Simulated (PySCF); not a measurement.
# triplet GeH2: levels of theory compared

Wanted: a comparison of 6 runs (U-wB97X-V/STO-6G, UB3LYP/STO-6G, UM06-2X/STO-6G, UPBE/STO-6G, NEVPT2(4,4)/STO-6G, FCI/STO-6G) of triplet GeH2. Input form: a Python script.

Program for the calculation: PySCF 2.14.0.

14 further runs of the same task are left out: 1 that didn't finish, 13 set aside as unsound or not needed.

### 1 The structure to begin with

The species is GeH2 (3 atoms), meant as a triplet with charge 0. SMILES of the parent species: `[GeH2]`. Geometry: relaxed at PBE0-D4/def2-TZVP. That shape belongs to the parent species and isn't relaxed for this state.

Bond lengths: Ge1–H2 1.595 Å, Ge1–H3 1.594 Å. Angles: H2–Ge1–H3 90.6°.

### 2 A single-point energy at U-wB97X-V/STO-6G (run 1)

run.py

```python
from pyscf import gto, dft

system = gto.Mole()
system.atom = 'Ge -0.570100 0.405100 -0.263700; H 0.783000 0.743600 0.509000; H -0.212900 -1.148700 -0.245300'
system.basis = 'sto-6g'
system.verbose = 3
system.charge = 0
system.spin = 2
system.max_memory = 1860
system.build()

ks = dft.UKS(system)
ks.xc = 'wb97x-v'
ks.nlcgrids.level = 1
ks.conv_tol = 1e-10
ks.grids.level = 5
ks.kernel()
if not ks.converged:
    ks = ks.newton().run(ks.mo_coeff, ks.mo_occ)

energy = ks.e_tot
print('Final energy', energy)
```

Launch:

```console
$ OMP_NUM_THREADS=1 python run.py
```

The program printed:

```text
WARN: HOMO -0.291623097652774 >= LUMO -0.436112821338456

converged SCF energy = -2066.52095179724  <S^2> = 2.0010309  2S+1 = 3.0006872
Final energy -2066.5209517972407
```

Run time: 18 s. Hardware: 1 thread of Arm Neoverse V1, shared host; peak memory 0.19 GiB.

### 3 The energy at UB3LYP/STO-6G (run 2)

job.py

```python
from pyscf import gto, dft

system = gto.M(
    atom='Ge -0.570100 0.405100 -0.263700; H 0.783000 0.743600 0.509000; H -0.212900 -1.148700 -0.245300',
    spin=2,
    basis='sto-6g',
    verbose=4,
    max_memory=1860,
)

ks = dft.UKS(system)
ks.xc = 'b3lyp'
ks.grids.level = 5
ks.conv_tol = 1e-10
ks.kernel()
if not ks.converged:
    ks = ks.newton().run(ks.mo_coeff, ks.mo_occ)

e_tot = ks.e_tot
print('E(%s) = %.9f' % ('B3LYP', e_tot))
```

Launch:

```console
$ OMP_NUM_THREADS=1 python job.py
```

The program printed:

```text
PySCF version 2.14.0

[... 52 lines left out ...]
WARN: HOMO -0.331642675137517 >= LUMO -0.441166678870649
[... 50 lines left out ...]
converged SCF energy = -2066.66589878711  <S^2> = 2.0010178  2S+1 = 3.0006784
E(B3LYP) = -2066.665898787
```

Wall time 4.2 s (1 thread of Arm Neoverse V1, shared host); peak memory 0.19 GiB.

Runs 3 to 5 aren't shown in full; the table further down has their settings and results.

### 4 A single-point energy at FCI/STO-6G (run 6)

calc.py

```python
from pyscf import gto, mcscf

system = gto.M(
    atom=[
    ('Ge', (-0.570100, 0.405100, -0.263700)),
    ('H', (0.783000, 0.743600, 0.509000)),
    ('H', (-0.212900, -1.148700, -0.245300)),
],
    spin=2,
    basis='sto-6g',
    max_memory=1860,
    verbose=4,
)

myscf = system.ROHF()
myscf.conv_tol = 1e-10
myscf.kernel()
if not myscf.converged:
    myscf = myscf.newton().run(myscf.mo_coeff, myscf.mo_occ)

cas = mcscf.CASCI(myscf, myscf.mo_coeff.shape[-1] - 9, (system.nelec[0] - 9, system.nelec[1] - 9))  # full CI above the frozen core
cas.fix_spin_(ss=2.0)
cas.kernel()
etot = cas.e_tot
print('E(%s) = %.9f' % ('FCI', etot))
```

Launch:

```console
$ OMP_NUM_THREADS=1 python calc.py
```

The program printed:

```text
PySCF version 2.14.0

[... 55 lines left out ...]
converged SCF energy = -2065.31720819444
[... 1 line left out ...]
******** <class 'pyscf.mcscf.casci.CASCI'> ********
CAS (9e+7e, 11o), ncore = 9, nvir = 0
natorb = False
canonicalization = True
sorting_mo_energy = False
******** <class 'pyscf.fci.addons.SpinPenaltyFCISolver'> ********
max. cycles = 200
conv_tol = 1e-08
davidson only = True
linear dependence = 1e-12
level shift = 0.001
max iter space = 12
nroots = 1
pspace_size = 400
spin = None
Density matrix diagonal elements [1.99713537 1.99535684 1.99622782 1.9999414  1.99994376 1.98093537
 1.95303775 1.00552816 1.00006647 0.03967067 0.03215638]
CASCI converged
CASCI E = -2065.36018351245  E(CI) = -101.736560564932  S^2 = 2.0000000
E(FCI) = -2065.360183512
```

It took 1.4 s on 1 thread of Arm Neoverse V1, shared host; peak memory 0.12 GiB.

### 5 The series

```
run               level  nlc grid  integration grid   energy (Eh)  dipole moment (D) of the reference  HOMO energy (eV)   ⟨S²⟩  wall time
  1    U-wB97X-V/STO-6G         1                 5  -2066.520952                                0.64             -5.35  2.001       18 s
  2       UB3LYP/STO-6G         –                 5  -2066.665899                                0.63             -2.76  2.001      4.2 s
  3      UM06-2X/STO-6G         –                 5  -2066.592708                                1.06             -3.59  2.002      5.7 s
  4         UPBE/STO-6G         –                 5  -2066.301338                                0.36             -1.99  2.002      4.2 s
  5  NEVPT2(4,4)/STO-6G         –                 –  -2065.349550                                1.55                 –      –      1.4 s
  6          FCI/STO-6G         –                 –  -2065.360184                                1.55                 –      –      1.4 s
```

### 6 Outcome

| quantity | value |
| --- | --- |
| run 6: total energy | -2065.36018 Eh |
| run 6: dipole moment (Hartree–Fock density) | 1.55 D |
| run 6: correlation energy (9 core orbitals frozen) | -43.0 mEh |

**Reading.** Over runs 1, 2, 3, 4 the dipole moment (its size) runs from 0.36 D (UPBE/STO-6G) to 1.06 D (UM06-2X/STO-6G). Totals of different functionals can't be ranked against each other. In runs 1, 2, 3, 4, 5, 6 the basis is minimal, so the values are rough. All runs together took 35 s, the longest 18 s.
